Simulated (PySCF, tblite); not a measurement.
# C₄H₅NO: Lewis adducts

What do calculations give for the Lewis adducts of C₄H₅NO (`N#CCCC=O`)?

Computed with tblite 0.8.0 and PySCF 2.14.0 and routines of our own; the level stands in each step. Atoms count from 0.

## 1. The starting structure

11 atoms, charge 0, multiplicity 1; geometry from: start built from the parent or by distance geometry.

## 2. Relaxing the molecule with GFN2-xTB

What the job is given:

```
{"job": {"kind": "relax", "xc": "GFN2-xTB", "basis": "xTB"}, "charge": 0, "multiplicity": 1}
N      2.986000    -0.787200     0.792900
C      2.007600    -0.256800     0.357000
C      0.818400     0.360800    -0.134200
C     -0.435000    -0.396400     0.276500
C     -1.699000     0.216500    -0.210800
O     -1.733200     1.234100    -0.917800
H      0.742500     1.407600     0.213500
H      0.861200     0.428700    -1.226600
H     -0.386700    -1.447500    -0.077800
H     -0.513500    -0.454400     1.395200
H     -2.637400    -0.300000     0.050100
```

Launch:

```sh
> OMP_NUM_THREADS=1 python redox_run.py task.json out
```

The driver reads the jobs from task.json and runs them one after another.

What it wrote:

```text
step      E/eV     max force
  0    -490.47919    5.833
  1    -489.50001   23.439
  2    -490.66911    3.108
  3    -490.66230    3.121
  4    -490.73178    0.538
  5    -490.73596    0.152
  6    -490.73827    0.249
  7    -490.74084    0.173
  8    -490.74132    0.077
  9    -490.74152    0.040
 10    -490.74160    0.041
 11    -490.74163    0.018
 12    -490.74165    0.015
 13    -490.74167    0.020
 14    -490.74169    0.023
 15    -490.74171    0.013
 16    -490.74171    0.007
```

Step by step: (the energy doesn't fall at every step)

| step | energy from step 0 (eV) | largest force (eV/Å) |
| --- | --- | --- |
| 0 | 0.0000 | 5.8328 |
| 1 | 0.9792 | 23.4391 |
| 2 | -0.1899 | 3.1079 |
| 3 | -0.1831 | 3.1209 |
| 4 | -0.2526 | 0.5375 |
| 5 | -0.2568 | 0.1523 |
| 6 | -0.2591 | 0.2493 |
| 7 | -0.2616 | 0.1732 |
| 8 | -0.2621 | 0.0770 |
| 9 | -0.2623 | 0.0404 |
| 10 | -0.2624 | 0.0413 |
| 11 | -0.2624 | 0.0185 |
| 12 | -0.2625 | 0.0152 |
| 13 | -0.2625 | 0.0197 |
| 14 | -0.2625 | 0.0228 |
| 15 | -0.2625 | 0.0133 |
| 16 | -0.2625 | 0.0073 |

Close pairs (by a distance rule), those that changed most:

| bond | before (Å) | after (Å) | change (Å) |
| --- | --- | --- | --- |
| N0–C1 | 1.195 | 1.143 | -0.052 |
| C4–O5 | 1.240 | 1.197 | -0.043 |
| C3–H9 | 1.123 | 1.094 | -0.029 |
| C3–H8 | 1.110 | 1.094 | -0.016 |
| C3–C4 | 1.487 | 1.503 | +0.016 |
| C2–H6 | 1.106 | 1.094 | -0.012 |
| C1–C2 | 1.427 | 1.439 | +0.012 |
| C2–C3 | 1.521 | 1.532 | +0.011 |

The next job starts from the end point, and lists it.

## 3. Infrared spectrum with GFN2-xTB

What the job is given:

```
{"job": {"kind": "ir", "xc": "GFN2-xTB", "basis": "xTB"}, "charge": 0, "multiplicity": 1}
N      2.944712    -0.765046     0.774973
C      2.007832    -0.254468     0.365535
C      0.812980     0.369159    -0.139235
C     -0.436339    -0.405958     0.289895
C     -1.690701     0.232678    -0.235831
O     -1.733816     1.222697    -0.906839
H      0.759766     1.395671     0.234046
H      0.867019     0.411265    -1.230623
H     -0.399967    -1.436900    -0.073712
H     -0.509753    -0.455630     1.380098
H     -2.610884    -0.308127     0.059626
```

What it wrote:

```text
mode    cm-1     km/mol
  1      42.4     14.86
  2     137.7     18.11
  3     165.9      0.95
  4     227.4      2.62
  5     381.1      4.07
  6     517.3      4.75
  7     662.0      9.82
  8     683.2     13.82
  9     843.0     11.43
 10     944.4     14.67
 11    1006.4     22.81
 12    1007.1      0.36
 13    1084.4      1.63
 14    1099.3      3.86
 15    1216.9      0.02
 16    1234.4     50.09
 17    1323.7      5.40
 18    1367.9     24.27
 19    1424.3      7.93
 20    1427.4     30.57
 21    1795.5    287.69
 22    2416.0    206.60
 23    2768.0    133.53
 24    2954.8      2.11
 25    2969.1     10.29
 26    2973.2      2.54
 27    2982.7     12.50
ZPE 213.268  H(298)-E 233.001  G(298)-E 133.635 kJ/mol  S 333.27 J/(mol K)
```

Which atoms move in the most intense modes:

| cm⁻¹ | km/mol | atoms |
| --- | --- | --- |
| 138 | 18.1 | N0 31 %, O5 21 %, C2 19 %, C3 16 % |
| 1006 | 22.8 | C2 37 %, N0 19 %, H6 12 %, H7 11 % |
| 1234 | 50.1 | H6 18 %, H7 18 %, C2 15 %, C3 14 % |
| 1368 | 24.3 | H10 84 % |
| 1427 | 30.6 | H9 44 %, H8 44 % |
| 1796 | 287.7 | C4 59 %, O5 39 % |
| 2416 | 206.6 | C1 60 %, N0 39 % |
| 2768 | 133.5 | H10 94 % |

## 4. Relaxing the molecule at PBE0-D3(BJ)/ma-def2-SVP

The job, as its differences from that of step 3:

```diff
@@ -1,2 +1,2 @@
-{"job": {"kind": "ir", "xc": "GFN2-xTB", "basis": "xTB"}, "charge": 0, "multiplicity": 1}
+{"job": {"xc": "PBE0", "basis": "ma-def2-SVP", "d3": "d3bj", "grid": 1, "kind": "geom"}, "charge": 0, "multiplicity": 1}
 N      2.944712    -0.765046     0.774973
```

What it wrote:

```text
step   0  E = -284.85554514  max force = 0.030480
step   1  E = -284.85697477  max force = 0.002536
step   2  E = -284.85699358  max force = 0.000249
step   3  E = -284.85699529  max force = 0.000171
optimisation converged
```

Wall time 19 s (1 thread of Arm Neoverse V2, shared host); peak memory 0.52 GiB.

Step by step:

| step | energy from step 0 (eV) | largest force component (eV/Å) |
| --- | --- | --- |
| 0 | 0.0000 | 1.5673 |
| 1 | -0.0389 | 0.1304 |
| 2 | -0.0394 | 0.0128 |
| 3 | -0.0395 | 0.0088 |

Close pairs (by a distance rule), those that changed most:

| bond | before (Å) | after (Å) | change (Å) |
| --- | --- | --- | --- |
| C1–C2 | 1.439 | 1.457 | +0.017 |
| N0–C1 | 1.143 | 1.157 | +0.014 |
| C4–H10 | 1.107 | 1.119 | +0.012 |
| C3–H8 | 1.094 | 1.104 | +0.011 |
| C3–H9 | 1.094 | 1.104 | +0.011 |
| C2–H7 | 1.094 | 1.101 | +0.008 |
| C2–H6 | 1.094 | 1.101 | +0.008 |
| C2–C3 | 1.532 | 1.525 | -0.007 |

The final coordinates are the input of the step that follows.

| at the end point | value |
| --- | --- |
| point group (found at 0.08 Å tolerance) | Cs |
| rotational constants (GHz, main isotopes) | 16.250, 1.614, 1.495 |
| dipole moment (D) | 3.05 |

## 5. Harmonic vibrations (C4H5NO): PBE0-D3(BJ)/ma-def2-SVP

What the job is given:

```
{"job": {"xc": "PBE0", "basis": "ma-def2-SVP", "d3": "d3bj", "grid": 2, "kind": "hessian"}, "charge": 0, "multiplicity": 1}
N      2.988432    -0.741274     0.786023
C      2.032553    -0.239545     0.369208
C      0.811101     0.368526    -0.140523
C     -0.435658    -0.398660     0.285635
C     -1.704883     0.214380    -0.233297
O     -1.751621     1.204636    -0.913841
H      0.758539     1.411194     0.210263
H      0.870851     0.423298    -1.238868
H     -0.403152    -1.447745    -0.058074
H     -0.516359    -0.462466     1.385217
H     -2.641419    -0.323409     0.060610
```

What it wrote:

```text
coarse grid: 9592 points
cycle   1  E = -284.6764755797  dE =  7.652e-01  |g| = 7.826e-01  |ddm| = 4.336e+00
cycle   2  E = -284.1443849165  dE =  5.321e-01  |g| = 1.785e+00  |ddm| = 3.685e+00
cycle   3  E = -284.8110654825  dE = -6.667e-01  |g| = 8.141e-02  |ddm| = 2.816e+00
cycle   4  E = -284.8118369389  dE = -7.715e-04  |g| = 6.268e-02  |ddm| = 1.722e-01
cycle   5  E = -284.8126233549  dE = -7.864e-04  |g| = 2.824e-02  |ddm| = 8.873e-02
cycle   6  E = -284.8127868649  dE = -1.635e-04  |g| = 5.414e-03  |ddm| = 3.061e-02
cycle   7  E = -284.8127929871  dE = -6.122e-06  |g| = 1.432e-03  |ddm| = 8.168e-03
final grid: 93896 points
cycle   8  E = -284.8570230583  dE = -4.559e-06  |g| = 1.105e-02  |ddm| = 7.266e-02
cycle   9  E = -284.8569553577  dE =  6.770e-05  |g| = 2.165e-02  |ddm| = 3.389e-02
cycle  10  E = -284.8570475278  dE = -9.217e-05  |g| = 1.694e-03  |ddm| = 2.415e-02
cycle  11  E = -284.8570482008  dE = -6.730e-07  |g| = 1.350e-04  |ddm| = 2.507e-03
cycle  12  E = -284.8570482049  dE = -4.113e-09  |g| = 5.361e-05  |ddm| = 3.314e-04
cycle  13  E = -284.8570482053  dE = -4.363e-10  |g| = 3.677e-05  |ddm| = 1.066e-04
cycle  14  E = -284.8570482056  dE = -2.810e-10  |g| = 9.389e-06  |ddm| = 3.962e-05
cycle  15  E = -284.8570482056  dE = -2.080e-11  |g| = 1.492e-06  |ddm| = 1.482e-05
converged SCF energy = -284.8570482056

mode    cm-1
  1      64.7
  2     145.6
  3     184.4
  4     238.4
  5     381.6
  6     532.7
  7     658.7
  8     692.1
  9     859.9
 10     921.3
 11     990.7
 12    1072.3
 13    1092.8
 14    1186.2
 15    1278.7
 16    1289.6
 17    1389.5
 18    1406.7
 19    1426.6
 20    1431.3
 21    1870.2
 22    2406.6
 23    2944.7
 24    3063.5
 25    3092.1
 26    3108.9
 27    3147.3
ZPE 220.574  H(298)-E 239.926  G(298)-E 141.488 kJ/mol  S 330.16 J/(mol K)
```

Run time: 4 min. Hardware: 1 thread of Arm Neoverse V2, shared host; peak memory 1.9 GiB.

Zero-point energy 220.57 kJ/mol (xTB gave 213.27).

## 6. Single point (C₄H₅NO): wB97X-D3(BJ)/ma-def2-TZVP

Geometry: PBE0-D3(BJ)/ma-def2-SVP.

The job, as its differences from that of step 5:

```diff
@@ -1,2 +1,2 @@
-{"job": {"xc": "PBE0", "basis": "ma-def2-SVP", "d3": "d3bj", "grid": 2, "kind": "hessian"}, "charge": 0, "multiplicity": 1}
+{"job": {"kind": "sp", "xc": "wB97X", "basis": "ma-def2-TZVP", "d3": "d3bj", "grid": 2}, "charge": 0, "multiplicity": 1}
 N      2.988432    -0.741274     0.786023
```

What it wrote:

```text
coarse grid: 9592 points
cycle   1  E = -285.4141473010  dE =  9.881e-01  |g| = 9.309e-01  |ddm| = 2.620e+00
cycle   2  E = -285.2230289105  dE =  1.911e-01  |g| = 1.450e+00  |ddm| = 2.527e+00
cycle   3  E = -285.6083969634  dE = -3.854e-01  |g| = 5.374e-02  |ddm| = 1.494e+00
cycle   4  E = -285.6091951356  dE = -7.982e-04  |g| = 2.463e-02  |ddm| = 1.358e-01
cycle   5  E = -285.6093333220  dE = -1.382e-04  |g| = 1.265e-02  |ddm| = 3.764e-02
cycle   6  E = -285.6093663971  dE = -3.308e-05  |g| = 5.163e-03  |ddm| = 1.862e-02
cycle   7  E = -285.6093734397  dE = -7.043e-06  |g| = 1.434e-03  |ddm| = 9.052e-03
final grid: 93896 points
cycle   8  E = -285.5967398169  dE = -3.956e-05  |g| = 5.441e-03  |ddm| = 8.882e-02
cycle   9  E = -285.5967368668  dE =  2.950e-06  |g| = 7.026e-03  |ddm| = 9.599e-03
cycle  10  E = -285.5967449927  dE = -8.126e-06  |g| = 3.900e-04  |ddm| = 6.034e-03
cycle  11  E = -285.5967450273  dE = -3.457e-08  |g| = 2.007e-04  |ddm| = 6.989e-04
cycle  12  E = -285.5967450371  dE = -9.788e-09  |g| = 3.099e-05  |ddm| = 3.383e-04
converged SCF energy = -285.5967450371
```

Wall time 11 s (1 thread of Arm Neoverse V2, shared host); peak memory 0.97 GiB.

## 7. Optimising the geometry with GFN2-xTB

This step treats C₄H₆NO−, `N#CCCC[O-]`.

What the job is given:

```
{"job": {"kind": "relax", "xc": "GFN2-xTB", "basis": "xTB"}, "charge": -1, "multiplicity": 1}
N      3.004700    -0.747400     0.780700
C      2.021800    -0.230900     0.346200
C      0.828500     0.360900    -0.137300
C     -0.438200    -0.384000     0.265000
C     -1.708100     0.210500    -0.222000
O     -1.762600     1.202900    -0.922600
H      0.759000     1.417000     0.199300
H      0.882300     0.432300    -1.233800
H     -0.394100    -1.454600    -0.059300
H     -0.525700    -0.465100     1.390500
H     -2.648300    -0.327400     0.053700
H     -1.989000     0.838200     0.627900
```

What it wrote:

```text
step      E/eV     max force
  0    -507.03219   11.668
  1    -508.23323   12.810
  2    -508.19261   10.868
  3    -509.30463    3.521
  4    -509.59545    5.246
  5    -509.76684    0.849
  6    -509.82442    0.626
  7    -509.85943    0.512
  8    -509.87810    0.347
  9    -509.89091    0.313
 10    -509.90162    0.340
 11    -509.91475    0.370
 12    -509.92369    0.287
 13    -509.92926    0.182
 14    -509.93234    0.130
 15    -509.93446    0.147
 16    -509.93638    0.160
 17    -509.93824    0.126
 18    -509.94007    0.136
 19    -509.94211    0.153
 20    -509.94454    0.187
 21    -509.94742    0.224
 22    -509.95081    0.195
 23    -509.95469    0.178
 24    -509.95901    0.235
 25    -509.96392    0.236
 26    -509.96932    0.214
 27    -509.97493    0.205
 28    -509.98088    0.219
 29    -509.98702    0.227
 30    -509.99215    0.224
 31    -509.99598    0.195
 32    -509.99944    0.157
 33    -510.00225    0.186
 34    -510.00531    0.324
 35    -510.00836    0.178
 36    -510.01141    0.139
 37    -510.01273    0.162
 38    -510.01488    0.143
 39    -510.01604    0.083
 40    -510.01685    0.069
 41    -510.01752    0.097
 42    -510.01839    0.117
 43    -510.01922    0.085
 44    -510.01982    0.053
 45    -510.02024    0.052
 46    -510.02073    0.080
 47    -510.02146    0.110
 48    -510.02241    0.109
 49    -510.02348    0.086
 50    -510.02471    0.091
 51    -510.02648    0.128
 52    -510.02946    0.163
 53    -510.03398    0.259
 54    -510.03895    0.333
 55    -510.04408    0.331
 56    -510.04791    0.133
 57    -510.04454    0.866
 58    -510.05075    0.096
 59    -510.05170    0.125
 60    -510.05307    0.090
 61    -510.05458    0.085
 62    -510.05534    0.071
 63    -510.05656    0.082
 64    -510.05747    0.114
 65    -510.05874    0.101
 66    -510.06032    0.141
 67    -510.06201    0.090
 68    -510.06378    0.074
 69    -510.06443    0.072
 70    -510.06539    0.065
 71    -510.06595    0.070
 72    -510.06629    0.047
 73    -510.06649    0.038
 74    -510.06666    0.029
 75    -510.06678    0.026
 76    -510.06688    0.036
 77    -510.06698    0.025
 78    -510.06706    0.024
 79    -510.06711    0.015
 80    -510.06712    0.010
```

Relaxation path: (not every step is listed) (the energy doesn't fall at every step)

| step | energy from step 0 (eV) | largest force (eV/Å) |
| --- | --- | --- |
| 0 | 0.0000 | 11.6676 |
| 1 | -1.2010 | 12.8103 |
| 2 | -1.1604 | 10.8675 |
| 3 | -2.2724 | 3.5208 |
| 4 | -2.5633 | 5.2459 |
| 5 | -2.7346 | 0.8488 |
| 6 | -2.7922 | 0.6257 |
| 7 | -2.8272 | 0.5120 |
| 8 | -2.8459 | 0.3469 |
| 14 | -2.9001 | 0.1303 |
| 20 | -2.9124 | 0.1875 |
| 26 | -2.9371 | 0.2140 |
| 32 | -2.9672 | 0.1575 |
| 38 | -2.9827 | 0.1427 |
| 44 | -2.9876 | 0.0532 |
| 50 | -2.9925 | 0.0908 |
| 56 | -3.0157 | 0.1331 |
| 62 | -3.0231 | 0.0708 |
| 68 | -3.0316 | 0.0741 |
| 74 | -3.0345 | 0.0292 |
| 75 | -3.0346 | 0.0261 |
| 76 | -3.0347 | 0.0359 |
| 77 | -3.0348 | 0.0252 |
| 78 | -3.0349 | 0.0236 |
| 79 | -3.0349 | 0.0146 |
| 80 | -3.0349 | 0.0095 |

Close pairs (by a distance rule), those that changed most:

| bond | before (Å) | after (Å) | change (Å) |
| --- | --- | --- | --- |
| C3–C4 | 1.484 | 1.588 | +0.103 |
| C4–O5 | 1.216 | 1.317 | +0.101 |
| C2–H7 | 1.100 | 1.147 | +0.047 |
| C4–H11 | 1.093 | 1.140 | +0.046 |
| N0–C1 | 1.192 | 1.154 | -0.038 |
| C3–H9 | 1.132 | 1.095 | -0.037 |
| C3–H8 | 1.120 | 1.093 | -0.026 |
| C2–H6 | 1.111 | 1.094 | -0.017 |

The end geometry stands in the next job.

## 8. Infrared spectrum with GFN2-xTB

What the job is given:

```
{"job": {"kind": "ir", "xc": "GFN2-xTB", "basis": "xTB"}, "charge": -1, "multiplicity": 1}
N      2.957888    -0.877318     0.037525
C      1.967610    -0.285556     0.078404
C      0.759414     0.440787     0.142866
C     -0.459145    -0.377420     0.562247
C     -1.659332     0.286854    -0.237098
O     -1.283207     0.733620    -1.417841
H      0.888116     1.332464     0.763242
H      0.377758     0.772881    -0.886212
H     -0.337936    -1.410744     0.227029
H     -0.637517    -0.375759     1.642115
H     -2.478494    -0.489114    -0.272273
H     -2.064932     1.101823     0.448326
```

What it wrote:

```text
mode    cm-1     km/mol
  1      84.0     26.26
  2     152.7     15.34
  3     191.8     33.01
  4     320.4    155.29
  5     428.0      4.55
  6     524.6      6.94
  7     570.0     26.52
  8     789.4     12.23
  9     844.8     16.10
 10     898.3     24.84
 11     970.2    115.07
 12    1058.0    170.81
 13    1086.9    139.50
 14    1112.2     46.08
 15    1135.1    130.45
 16    1209.5     36.15
 17    1245.4     95.24
 18    1267.1     10.30
 19    1313.0     63.86
 20    1361.8    129.96
 21    1386.5     26.15
 22    1485.3      4.53
 23    1521.0    108.08
 24    2279.8   1271.77
 25    2319.5    440.15
 26    2363.5    179.67
 27    2517.8    366.97
 28    2916.5    124.78
 29    2938.1     72.56
 30    2958.3     94.20
ZPE 234.765  H(298)-E 253.779  G(298)-E 155.970 kJ/mol  S 328.05 J/(mol K)
```

Which atoms move in the most intense modes:

| cm⁻¹ | km/mol | atoms |
| --- | --- | --- |
| 320 | 155.3 | O5 31 %, C2 16 %, N0 12 %, C1 12 % |
| 1058 | 170.8 | H6 21 %, C2 19 %, H7 18 %, C3 14 % |
| 1087 | 139.5 | H6 24 %, C3 17 %, H7 17 %, C2 13 % |
| 1135 | 130.4 | H9 21 %, C2 21 %, C4 18 %, O5 15 % |
| 2280 | 1271.8 | H7 66 %, C1 15 % |
| 2320 | 440.1 | H11 71 %, H10 20 % |
| 2364 | 179.7 | C1 46 %, N0 28 %, H7 25 % |
| 2518 | 367.0 | H10 74 %, H11 21 % |

## 9. Optimising the geometry at PBE0-D3(BJ)/ma-def2-SVP

This step treats C4H6NO−, `N#CCCC[O-]`.

The job, as its differences from that of step 8:

```diff
@@ -1,2 +1,2 @@
-{"job": {"kind": "ir", "xc": "GFN2-xTB", "basis": "xTB"}, "charge": -1, "multiplicity": 1}
+{"job": {"xc": "PBE0", "basis": "ma-def2-SVP", "d3": "d3bj", "grid": 1, "kind": "geom"}, "charge": -1, "multiplicity": 1}
 N      2.957888    -0.877318     0.037525
```

What it wrote:

```text
step   0  E = -285.47507464  max force = 0.021864
step   1  E = -285.47820023  max force = 0.004913
step   2  E = -285.47883166  max force = 0.002160
step   3  E = -285.47903189  max force = 0.001902
step   4  E = -285.47912103  max force = 0.001205
step   5  E = -285.47914244  max force = 0.001350
step   6  E = -285.47915148  max force = 0.000366
optimisation converged
```

It took 38 s on 1 thread of Arm Neoverse V2, shared host; peak memory 0.56 GiB.

Along the way:

| step | energy from step 0 (eV) | largest force component (eV/Å) |
| --- | --- | --- |
| 0 | 0.0000 | 1.1243 |
| 1 | -0.0851 | 0.2526 |
| 2 | -0.1022 | 0.1111 |
| 3 | -0.1077 | 0.0978 |
| 4 | -0.1101 | 0.0620 |
| 5 | -0.1107 | 0.0694 |
| 6 | -0.1109 | 0.0188 |

Close pairs (by a distance rule), those that changed most:

| bond | before (Å) | after (Å) | change (Å) |
| --- | --- | --- | --- |
| C1–C2 | 1.411 | 1.449 | +0.038 |
| C2–H7 | 1.147 | 1.112 | -0.035 |
| C3–C4 | 1.588 | 1.559 | -0.029 |
| C3–H9 | 1.095 | 1.107 | +0.013 |
| C3–H8 | 1.093 | 1.104 | +0.011 |
| C2–H6 | 1.094 | 1.105 | +0.011 |
| C4–H10 | 1.129 | 1.137 | +0.009 |
| N0–C1 | 1.154 | 1.162 | +0.008 |

The end geometry stands in the next job.

| at the end point | value |
| --- | --- |
| point group (found at 0.08 Å tolerance) | C1 |
| rotational constants (GHz, main isotopes) | 12.421, 1.625, 1.526 |

## 10. Harmonic vibrations (C₄H₆NO−): PBE0-D3(BJ)/ma-def2-SVP

What the job is given:

```
{"job": {"xc": "PBE0", "basis": "ma-def2-SVP", "d3": "d3bj", "grid": 2, "kind": "hessian"}, "charge": -1, "multiplicity": 1}
N      3.023547    -0.943321     0.242409
C      2.021057    -0.363198     0.145309
C      0.771220     0.362402     0.039551
C     -0.489277    -0.430202     0.374310
C     -1.705800     0.422842    -0.096827
O     -1.587439     0.861019    -1.339215
H      0.839089     1.260438     0.679153
H      0.593369     0.724653    -0.996269
H     -0.474716    -1.376597    -0.194214
H     -0.542903    -0.673250     1.453013
H     -2.610664    -0.234219     0.111450
H     -1.797021     1.243621     0.698163
```

What it wrote:

```text
coarse grid: 10216 points
cycle   1  E = -285.2211196180  dE =  6.220e-01  |g| = 9.496e-01  |ddm| = 4.360e+00
cycle   2  E = -280.2900986445  dE =  4.931e+00  |g| = 3.160e+00  |ddm| = 1.301e+03
cycle   3  E = -285.3486819534  dE = -5.059e+00  |g| = 5.548e-01  |ddm| = 1.301e+03
cycle   4  E = -285.3874965463  dE = -3.881e-02  |g| = 4.604e-01  |ddm| = 3.649e+00
cycle   5  E = -285.4292274611  dE = -4.173e-02  |g| = 1.488e-01  |ddm| = 2.194e+00
cycle   6  E = -285.4340479809  dE = -4.821e-03  |g| = 3.649e-02  |ddm| = 1.831e+00
cycle   7  E = -285.4343419682  dE = -2.940e-04  |g| = 8.881e-03  |ddm| = 1.910e-01
cycle   8  E = -285.4343609048  dE = -1.894e-05  |g| = 1.955e-03  |ddm| = 6.037e-02
cycle   9  E = -285.4343617903  dE = -8.855e-07  |g| = 5.824e-04  |ddm| = 8.670e-03
final grid: 99264 points
cycle  10  E = -285.4791339537  dE = -1.283e-05  |g| = 9.214e-03  |ddm| = 1.001e-01
cycle  11  E = -285.4790963267  dE =  3.763e-05  |g| = 1.653e-02  |ddm| = 2.679e-01
cycle  12  E = -285.4791507803  dE = -5.445e-05  |g| = 1.831e-03  |ddm| = 2.298e-01
cycle  13  E = -285.4791515995  dE = -8.192e-07  |g| = 2.049e-04  |ddm| = 3.231e-02
cycle  14  E = -285.4791516075  dE = -7.930e-09  |g| = 1.141e-04  |ddm| = 1.139e-03
cycle  15  E = -285.4791516098  dE = -2.317e-09  |g| = 6.323e-05  |ddm| = 5.529e-04
cycle  16  E = -285.4791516106  dE = -8.602e-10  |g| = 1.081e-05  |ddm| = 2.325e-04
cycle  17  E = -285.4791516107  dE = -2.944e-11  |g| = 1.713e-06  |ddm| = 1.659e-04
converged SCF energy = -285.4791516107

mode    cm-1
  1      81.3
  2     160.8
  3     195.9
  4     292.7
  5     410.3
  6     510.4
  7     564.4
  8     761.4
  9     863.4
 10     875.5
 11     974.0
 12    1061.7
 13    1097.8
 14    1124.9
 15    1211.2
 16    1218.6
 17    1257.3
 18    1287.4
 19    1320.7
 20    1368.3
 21    1418.2
 22    1442.6
 23    1458.9
 24    2355.5
 25    2559.2
 26    2662.8
 27    2987.6
 28    3019.1
 29    3076.0
 30    3093.2
ZPE 243.506  H(298)-E 262.645  G(298)-E 164.603 kJ/mol  S 328.83 J/(mol K)
```

Run time: 4.7 min. Hardware: 1 thread of Arm Neoverse V2, shared host; peak memory 2 GiB.

Zero-point energy 243.51 kJ/mol (xTB gave 234.76).

(Part 1 of 2 ends here.)
